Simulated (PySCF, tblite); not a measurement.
**C5H9GeSi radical: geometry, infrared bands and EPR parameters**

Wanted: the infrared bands and EPR parameters of C5H9GeSi radical (`C#C/C=[CH]\[GeH2][CH][SiH3]`), by calculation.

The runs use tblite 0.8.0 and PySCF 2.14.0, with density-fitted response routines of our own; the level of theory stands in each step. All values are computed, except where a source is named. Atoms count from 0, in the outputs and in this text.

### 1 The starting structure

16 atoms, charge 0, multiplicity 2; geometry from: force field or distance geometry start.

Bonds of the start (Å): C0–C1 1.21, C1–C2 1.43, C2–C3 1.33, C3–Ge4 1.95, Ge4–C5 1.94, C5–Si6 1.87, C0–H7 1.06, C2–H8 1.09, C3–H9 1.07, Ge4–H10 1.55, Ge4–H11 1.55, C5–H12 1.11, Si6–H13 1.47, Si6–H14 1.46, Si6–H15 1.46.

### 2 Geometry optimisation with GFN2-xTB

What the job is given:

```
{"job": {"kind": "relax", "xc": "GFN2-xTB", "basis": "xTB"}, "charge": 0, "multiplicity": 2}
C     -2.480800    -1.666700     0.204900
C     -2.128400    -0.707400    -0.446900
C     -1.679000     0.421200    -1.203700
C     -0.766800     1.290700    -0.775900
Ge     0.115900     1.117100     0.949300
C      1.153100    -0.525100     1.010500
Si     2.408500    -0.537000    -0.377700
H     -2.803200    -2.494600     0.775200
H     -2.131300     0.583100    -2.177700
H     -0.495000     2.121400    -1.388200
H      1.064600     2.325200     1.137300
H     -0.947700     1.105400     2.073100
H      0.479700    -1.398400     0.924000
H      3.297800     0.626200    -0.252100
H      3.201500    -1.764600    -0.297100
H      1.703300    -0.487700    -1.653000
```

Launch:

```bash
OMP_NUM_THREADS=1 python probes_run.py task.json out
```

The driver reads the jobs from task.json and runs them one after another.

**Question.** This job is followed by: GFN2-xTB harmonic vibrations, gas phase; UKS B3LYP, def2-TZVP-core on Ge, pcH-1 on C H Si, non-relativistic, mean-field spin-orbit, GIAO. Predict these results of the whole session: strongest single infrared mode (GFN2-xTB); zero-point energy (GFN2-xTB); g(iso) (B3LYP); ⟨S²⟩; largest a(iso) (averaged by class); potential on the surface of density 0.002 e/bohr³, 1st and 99th percentile.

As calculated:

| quantity | value |
| --- | --- |
| strongest single infrared mode (GFN2-xTB) | 1985 cm⁻¹, 438 km/mol |
| zero-point energy (GFN2-xTB) | 63.5 kcal/mol |
| g(iso) (B3LYP) | 2.00172 |
| ⟨S²⟩ | 0.754 (exact 0.75) |
| largest a(iso) (averaged by class) | 13C on C5, 87.0 MHz |
| potential on the surface of density 0.002 e/bohr³, 1st and 99th percentile | -0.65 V and 1.39 V |

In words: Relaxing lowered the energy by 0.313 eV in 80 steps; the close pair that moved most is Ge4–H11, from 1.547 to 1.505 Å. The lowest mode is slightly imaginary (9i cm⁻¹), a soft motion within the noise of the Hessian, so the minimum is not strictly shown. The strongest single mode, at 1985 cm⁻¹, moves mainly H11 and H10. GFN2-xTB is a fitted tight-binding method: band positions and strengths are rough. Its intensities can rank the bands wrongly. C5 carries the largest spin population, 1.01 e. The isotropic g lies 0.6 ppt below the free-electron value. The hyperfine terms hold no scalar relativity, which the heavier nuclei need. These values are for one conformer; the search (at its own cheap level) found 2 more, at 0.40, 0.41 kcal/mol, and measured spectra average over such forms.

Wall times with 16 atoms in the input: PySCF, 4.6 min, on one thread of Arm Neoverse V1. The times give a sense of scale. The hosts were shared, so the times are rough.
